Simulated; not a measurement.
# CH4Cl2Ge: molecular dynamics, part 2 of 2

The plan is to follow the molecule's vibrations and see whether its bonds hold. The start is relaxed first. Runs: 100 steps of 1 fs under a Nosé-Hoover thermostat at 1000 K; 100 steps of 0.25 fs under a Nosé-Hoover thermostat at 300 K; 100 steps of 0.5 fs at constant energy, with velocities drawn for 700 K. SMILES of the start: [CH3][GeH]([Cl])[Cl].

RHF/def2-SVP. Earlier steps stand in the parts before.

## (10) Positions and forces

Positions (Å) and forces (eV/Å):

```xyz
8
time_fs=3.0 T=191 dE=0.0847
Ge   -0.040    0.023    0.024    0.215   -0.081    0.328
H    -0.149   -0.236    1.544   -0.022    0.152   -0.460
Cl    2.063    0.128   -0.455    0.103   -0.009   -0.001
C    -0.920    1.605   -0.661    0.570    0.868   -0.110
H    -1.958    1.518   -0.358   -0.405   -0.002   -0.558
H    -0.552    2.517   -0.146    0.077   -0.604   -0.274
H    -0.753    1.749   -1.762   -0.490   -0.351    1.092
Cl   -0.822   -1.735   -0.961   -0.048    0.026   -0.018
8
time_fs=6.2 T=142 dE=0.1226
Ge   -0.042    0.025    0.021    0.322    0.000   -0.008
H    -0.152   -0.244    1.526   -0.068    0.169   -0.226
Cl    2.058    0.124   -0.455    0.217   -0.022   -0.007
C    -0.907    1.620   -0.661   -0.609   -0.151    1.682
H    -1.946    1.494   -0.313    0.032    0.122   -0.940
H    -0.581    2.498   -0.113    0.491    0.108    0.156
H    -0.763    1.818   -1.706   -0.302   -0.267   -0.610
Cl   -0.816   -1.741   -0.957   -0.083    0.041   -0.046
8
time_fs=9.5 T=182 dE=0.0917
Ge   -0.044    0.027    0.017    0.339    0.091   -0.701
H    -0.163   -0.236    1.488   -0.107    0.066    0.438
Cl    2.054    0.120   -0.455    0.289   -0.015   -0.008
C    -0.899    1.634   -0.648   -0.573   -0.428    1.165
H    -1.940    1.482   -0.356   -0.250    0.204   -0.446
H    -0.566    2.484   -0.069    0.352    0.265    0.144
H    -0.802    1.860   -1.694    0.060   -0.228   -0.519
Cl   -0.809   -1.746   -0.953   -0.110    0.046   -0.072
8
time_fs=12.5 T=172 dE=0.0994
Ge   -0.046    0.029    0.013    0.221    0.008   -0.615
H    -0.181   -0.221    1.486   -0.063    0.043    0.414
Cl    2.050    0.117   -0.455    0.309    0.005   -0.003
C    -0.896    1.645   -0.628   -0.216    0.329   -0.548
H    -1.953    1.488   -0.435   -0.301    0.270    0.228
H    -0.523    2.490   -0.018   -0.259   -0.335   -0.445
H    -0.833    1.877   -1.722    0.429   -0.377    1.052
Cl   -0.803   -1.752   -0.950   -0.121    0.057   -0.083
8
time_fs=15.5 T=166 dE=0.1044
Ge   -0.047    0.030    0.008   -0.056   -0.108    0.146
H    -0.204   -0.203    1.516    0.058    0.081   -0.214
Cl    2.048    0.113   -0.454    0.310    0.030   -0.003
C    -0.895    1.657   -0.611   -1.015   -0.402   -0.271
H    -1.985    1.518   -0.497    0.413    0.314    0.593
H    -0.498    2.475    0.000   -0.337    0.037   -0.244
H    -0.827    1.865   -1.680    0.745   -0.030    0.074
Cl   -0.798   -1.756   -0.947   -0.118    0.078   -0.081
8
time_fs=18.8 T=190 dE=0.0853
Ge   -0.048    0.033    0.003   -0.312   -0.103    0.683
H    -0.224   -0.176    1.529    0.154    0.012   -0.473
Cl    2.046    0.110   -0.454    0.286    0.064   -0.019
C    -0.901    1.667   -0.594   -0.723   -0.987   -0.026
H    -1.989    1.578   -0.510    0.120    0.116    0.527
H    -0.499    2.466    0.001   -0.011    0.576    0.273
H    -0.751    1.850   -1.633    0.599    0.216   -0.886
Cl   -0.792   -1.762   -0.944   -0.113    0.107   -0.079
8
time_fs=22.0 T=205 dE=0.0739
Ge   -0.050    0.034   -0.001   -0.397   -0.008    0.545
H    -0.229   -0.148    1.501    0.146   -0.163    0.029
Cl    2.045    0.106   -0.454    0.239    0.104   -0.051
C    -0.913    1.670   -0.579    1.183    0.387   -1.204
H    -1.984    1.650   -0.473   -0.462   -0.133    0.001
H    -0.506    2.501    0.019   -0.121   -0.285   -0.129
H    -0.625    1.851   -1.645   -0.476   -0.042    0.893
Cl   -0.787   -1.767   -0.941   -0.114    0.139   -0.084
8
time_fs=25.0 T=114 dE=0.1448
Ge   -0.052    0.036   -0.004   -0.413    0.048    0.317
H    -0.220   -0.137    1.476    0.098   -0.273    0.507
Cl    2.045    0.103   -0.455    0.208    0.136   -0.084
C    -0.916    1.675   -0.572    0.706    0.666   -0.376
H    -2.008    1.705   -0.438    0.384   -0.325   -0.514
H    -0.522    2.515    0.029    0.026   -0.501   -0.078
H    -0.543    1.852   -1.599   -0.889    0.086    0.321
Cl   -0.783   -1.771   -0.938   -0.120    0.163   -0.094
```

Reading of run 2. Against a set 300 K the second half averages 177 K with a spread of 32 K; 12 meV/atom has gone into potential energy, and a thermostat that acts over some 300 fs has not made it up in 25 fs. The conserved energy strays from its start by at most 0.03 meV/atom, 0.2 % of the mean kinetic energy, so a step of 0.25 fs is short enough over this time. The bonds all hold.

## (11) Run 3

100 steps of 0.5 fs at constant energy, with velocities drawn for 700 K, starting from the last frame of an earlier run, with new velocities.

File input.yaml:

```yaml
crystal:
  periodic: [false, false, false]
  atoms:
    - { symbol: Ge, position_ang: [-0.052264, 0.035898, -0.004184] }
    - { symbol: H, position_ang: [-0.220083, -0.137079, 1.476227] }
    - { symbol: Cl, position_ang: [2.044812, 0.102792, -0.454454] }
    - { symbol: C, position_ang: [-0.916205, 1.674927, -0.571982] }
    - { symbol: H, position_ang: [-2.008025, 1.704968, -0.438395] }
    - { symbol: H, position_ang: [-0.521603, 2.514605, 0.029032] }
    - { symbol: H, position_ang: [-0.542843, 1.852181, -1.59932] }
    - { symbol: Cl, position_ang: [-0.782728, -1.77089, -0.938389] }
basis:
  gaussian: { orbitals: def2-SVP }
hamiltonian:
  xc: hf
md:
  timestep: 0.5
  n_steps: 100
  ensemble: nve
  temperature: 700.0
  initial_velocities: maxwell_boltzmann
  seed: 321764
```

Started as:

```sh
$ dft run input.yaml --threads 2 --pin off --max-ram 3072MiB --backend cpu --events-out ev --progress --plain --runs-dir out
```

What it wrote, cut to the lines that bear on the results:

```text
Warning: RAYON_NUM_THREADS=2 ignored (pool sized by the plan → 2); use --threads N
[...]
Functional definition: HF
[...]
1055 factors; integrals over basis functions are off by at most 3.9e-4 eV
[...]
mean field -82561.46705549 eV, -3034.0779521171 hartree, gradient 1.5e-5 eV, S^2 0.000000; 0 other end points of the search recorded, 0 dependent functions left out
[...]
reference -82561.46705549 eV, -3034.0779521171 hartree; 38, 38 occupied and 64, 64 virtual orbitals, 1055 factors
md step     0: t =     0.00 fs  T =   700.0 K  F+E_penalty+E_count = -82561.46705549 eV  E_kin = 0.542892 eV  conserved = -82560.92416350 eV  (34 SCF iters)
[...]
md step    12: t =     6.00 fs  T =   484.6 K  F+E_penalty+E_count = -82561.29942050 eV  E_kin = 0.375800 eV  conserved = -82560.92362018 eV  (35 SCF iters)
[...]
md step    24: t =    12.00 fs  T =   430.3 K  F+E_penalty+E_count = -82561.25633256 eV  E_kin = 0.333723 eV  conserved = -82560.92260980 eV  (34 SCF iters)
[...]
md step    36: t =    18.00 fs  T =   437.3 K  F+E_penalty+E_count = -82561.26125678 eV  E_kin = 0.339141 eV  conserved = -82560.92211607 eV  (34 SCF iters)
[...]
md step    48: t =    24.00 fs  T =   378.4 K  F+E_penalty+E_count = -82561.21585612 eV  E_kin = 0.293437 eV  conserved = -82560.92241956 eV  (34 SCF iters)
md step    49: t =    24.50 fs  T =   409.9 K  F+E_penalty+E_count = -82561.24073694 eV  E_kin = 0.317879 eV  conserved = -82560.92285776 eV  (35 SCF iters)
```

## (12) More of the same log: dynamics from the last frame of an earlier run

Output, continued, cut to the lines that bear on the results:

```text
md step    50: t =    25.00 fs  T =   445.9 K  F+E_penalty+E_count = -82561.26918948 eV  E_kin = 0.345800 eV  conserved = -82560.92338964 eV  (35 SCF iters)
[...]
md step    62: t =    31.00 fs  T =   437.0 K  F+E_penalty+E_count = -82561.26260146 eV  E_kin = 0.338913 eV  conserved = -82560.92368799 eV  (34 SCF iters)
[...]
md step    74: t =    37.00 fs  T =   462.2 K  F+E_penalty+E_count = -82561.28226044 eV  E_kin = 0.358488 eV  conserved = -82560.92377261 eV  (34 SCF iters)
[...]
md step    86: t =    43.00 fs  T =   372.1 K  F+E_penalty+E_count = -82561.21125280 eV  E_kin = 0.288597 eV  conserved = -82560.92265576 eV  (34 SCF iters)
[...]
md step    98: t =    49.00 fs  T =   477.8 K  F+E_penalty+E_count = -82561.29319787 eV  E_kin = 0.370558 eV  conserved = -82560.92263956 eV  (34 SCF iters)
[...]
md step   100: t =    50.00 fs  T =   472.6 K  F+E_penalty+E_count = -82561.28961767 eV  E_kin = 0.366523 eV  conserved = -82560.92309493 eV  (34 SCF iters)
Total energy: -82561.28961767 eV, -3034.0714313972 hartree
Atom 0 at    -0.061216    -0.010918     0.080353 Å, force     0.549052     0.839729     0.161478 eV/Å
Atom 1 at    -0.127802    -0.082166     1.629168 Å, force    -0.198549    -0.320349    -0.629660 eV/Å
Atom 2 at     1.985517     0.182832    -0.491768 Å, force     1.129053    -0.362299     0.078069 eV/Å
Atom 3 at    -0.707819     1.604370    -0.760886 Å, force    -1.155700    -1.675979     0.359751 eV/Å
Atom 4 at    -1.710180     1.690076    -0.411319 Å, force    -1.119495     0.613680     0.146181 eV/Å
Atom 5 at    -0.152173     2.460855    -0.488019 Å, force     0.793943     0.896011     0.153096 eV/Å
Atom 6 at    -0.756009     1.410203    -1.818337 Å, force     0.271599     0.219405    -0.513978 eV/Å
Atom 7 at    -0.791233    -1.718150    -0.994460 Å, force    -0.269904    -0.210198     0.245062 eV/Å
Dipole moment:    -0.400653     0.336921     0.281418 e Å
```

It took 4.3 min on 2 threads of Arm Neoverse N1, shared host; peak memory 0.22 GiB.

## (13) What the atoms did

One step in 8; energies are changes from step 0:

| time (fs) | T (K) | potential energy change (meV/atom) | total energy change (meV/atom) |
| --- | --- | --- | --- |
| 0.0 | 700 | 0.0 | 0.00 |
| 4.0 | 540 | 15.6 | 0.11 |
| 8.0 | 370 | 32.2 | 0.26 |
| 12.0 | 430 | 26.3 | 0.19 |
| 16.0 | 517 | 17.8 | 0.04 |
| 20.0 | 522 | 17.3 | 0.00 |
| 24.0 | 378 | 31.4 | 0.22 |
| 28.0 | 401 | 29.2 | 0.22 |
| 32.0 | 406 | 28.7 | 0.14 |
| 36.0 | 480 | 21.3 | 0.03 |
| 40.0 | 406 | 28.6 | 0.13 |
| 44.0 | 352 | 34.0 | 0.24 |
| 48.0 | 505 | 19.0 | 0.11 |
| 50.0 | 473 | 22.2 | 0.13 |

time (fs), T (K) and a bar:
```
      0.0        700 ##############################
      2.0        538 ################
      4.5        551 #################
      6.5        435 #######
      8.5        395 ###
     11.0        463 #########
     13.0        431 #######
     15.0        521 ##############
     17.5        442 ########
     19.5        507 #############
     21.5        455 #########
     24.0        378 ##
     26.0        491 ############
     28.5        387 ###
     30.5        438 #######
     32.5        387 ###
     35.0        438 #######
     37.0        462 #########
     39.0        370 #
     41.5        439 #######
     43.5        355 
     45.5        429 ######
     48.0        505 #############
     50.0        473 ##########
```

## (14) Positions and forces

Positions (Å) and forces (eV/Å):

```xyz
8
time_fs=6.0 T=485 dE=0.1676
Ge   -0.067    0.024    0.016    0.195    1.165    0.607
H    -0.219    0.090    1.552    0.128   -0.789   -0.286
Cl    2.058    0.116   -0.471   -0.286   -0.070    0.116
C    -0.868    1.725   -0.594    0.079   -2.442   -0.807
H    -1.928    1.661   -0.486   -0.956   -0.077    0.100
H    -0.524    2.530    0.010    0.754    0.807    0.116
H    -0.645    1.720   -1.655    0.158    0.991   -0.145
Cl   -0.781   -1.780   -0.954   -0.070    0.414    0.300
8
time_fs=12.5 T=424 dE=0.2155
Ge   -0.082    0.018    0.039    1.136    1.199   -0.685
H    -0.182    0.051    1.567   -0.095   -0.590   -0.180
Cl    2.069    0.130   -0.487   -0.615   -0.187    0.307
C    -0.822    1.724   -0.634   -1.434    0.036    0.067
H    -1.953    1.613   -0.516    1.480    0.683    0.335
H    -0.375    2.622   -0.083   -0.881   -1.478   -0.611
H    -0.719    1.886   -1.716    0.471   -0.220    0.298
Cl   -0.780   -1.784   -0.968   -0.061    0.558    0.469
8
time_fs=19.0 T=479 dE=0.1724
Ge   -0.091    0.017    0.059    1.357    0.332   -1.728
H    -0.178   -0.221    1.548   -0.150    0.056    0.111
Cl    2.074    0.142   -0.500   -0.825   -0.140    0.444
C    -0.804    1.698   -0.687    0.372   -0.637    0.288
H    -1.826    1.762   -0.413   -1.374    0.063   -0.142
H    -0.343    2.509   -0.185    0.809    0.756    1.112
H    -0.632    1.979   -1.721   -0.137   -0.954   -0.428
Cl   -0.780   -1.783   -0.976   -0.052    0.524    0.343
8
time_fs=25.0 T=446 dE=0.1979
Ge   -0.092    0.018    0.069    0.804   -0.884   -0.780
H    -0.221   -0.446    1.555    0.082    0.759   -0.643
Cl    2.070    0.152   -0.507   -0.914   -0.058    0.517
C    -0.791    1.675   -0.713   -0.102    0.853    1.923
H    -1.841    1.909   -0.420    0.576   -0.558   -0.720
H    -0.215    2.424   -0.106   -0.220   -0.352   -1.036
H    -0.577    1.769   -1.792   -0.177   -0.133    0.652
Cl   -0.780   -1.777   -0.981   -0.048    0.374    0.087
8
time_fs=31.0 T=437 dE=0.2045
Ge   -0.090    0.016    0.074    0.515   -0.674   -1.784
H    -0.246   -0.462    1.451    0.072    0.164    1.277
Cl    2.056    0.161   -0.510   -0.804   -0.021    0.498
C    -0.777    1.659   -0.696    0.255   -0.437    0.678
H    -1.834    1.936   -0.601    0.430   -0.141    0.421
H    -0.061    2.353   -0.236   -0.619    0.492   -0.531
H    -0.562    1.505   -1.741    0.234    0.358   -0.472
Cl   -0.781   -1.766   -0.985   -0.083    0.260   -0.086
8
time_fs=37.5 T=432 dE=0.2091
Ge   -0.085    0.010    0.073    0.660   -0.875    1.261
H    -0.230   -0.360    1.603    0.198    0.357   -0.983
Cl    2.034    0.171   -0.507   -0.396   -0.132    0.380
C    -0.747    1.628   -0.674    1.073   -0.836   -1.995
H    -1.762    1.910   -0.647   -1.340    0.195    0.492
H    -0.079    2.443   -0.503    0.339    0.664    0.694
H    -0.514    1.359   -1.721   -0.406    0.345    0.082
Cl   -0.783   -1.752   -0.989   -0.128    0.282    0.069
8
time_fs=44.0 T=352 dE=0.2719
Ge   -0.075   -0.001    0.077    1.171    0.157   -0.368
H    -0.155   -0.158    1.542   -0.163   -0.421    0.897
Cl    2.007    0.178   -0.500    0.361   -0.298    0.182
C    -0.706    1.599   -0.698   -1.859    2.384   -1.323
H    -1.802    1.846   -0.525    1.347   -0.540   -0.173
H    -0.149    2.587   -0.603   -0.322   -1.723    0.509
H    -0.593    1.336   -1.761   -0.320    0.307    0.065
Cl   -0.786   -1.735   -0.993   -0.215    0.133    0.210
8
time_fs=50.0 T=473 dE=0.1774
Ge   -0.061   -0.011    0.080    0.549    0.840    0.162
H    -0.128   -0.082    1.629   -0.199   -0.320   -0.630
Cl    1.986    0.183   -0.492    1.129   -0.362    0.078
C    -0.708    1.604   -0.761   -1.156   -1.676    0.360
H    -1.710    1.690   -0.411   -1.119    0.614    0.146
H    -0.152    2.461   -0.488    0.794    0.896    0.153
H    -0.756    1.410   -1.818    0.272    0.219   -0.514
Cl   -0.791   -1.718   -0.995   -0.270   -0.210    0.245
```

Reading of run 3. The temperature starts at 700 K and averages 430 K in the second half, where it ranges from 352 to 516 K. The total energy strays from its start by at most 0.29 meV/atom, 0.7 % of the mean kinetic energy, so a step of 0.5 fs is short enough over this time. The bonding pattern survives the run.

## (15) Results

This closing draws on all 2 parts.

```
                                     quantity                                    value
                      relaxation of the start                 10 moves, 0.160 eV lower
                                run 1: length                        100 steps of 1 fs
      run 1: temperature, first and last step                           1000 and 519 K
              run 1: temperature, second half            mean 581 K, from 355 to 907 K
         run 1: potential energy, second half  +55 meV/atom from this run's first step
run 1: largest change of the conserved energy                            1.31 meV/atom
                run 1: bonds formed or broken                                        0
                                run 2: length                     100 steps of 0.25 fs
      run 2: temperature, first and last step                            300 and 114 K
              run 2: temperature, second half            mean 177 K, from 114 to 238 K
         run 2: potential energy, second half  +12 meV/atom from this run's first step
run 2: largest change of the conserved energy                            0.03 meV/atom
                run 2: bonds formed or broken                                        0
                                run 3: length                      100 steps of 0.5 fs
      run 3: temperature, first and last step                            700 and 473 K
              run 3: temperature, second half            mean 430 K, from 352 to 516 K
         run 3: potential energy, second half  +26 meV/atom from this run's first step
    run 3: largest change of the total energy                            0.29 meV/atom
                run 3: bonds formed or broken                                        0
```

What this shows: Mean temperatures of the second halves: 581 K, 177 K, 430 K. No bond formed or broke in any run. A run of 50 fs with 8 atoms shows the motion but fixes no equilibrium value. The nuclei move classically, without zero-point motion, which matters most for hydrogen.
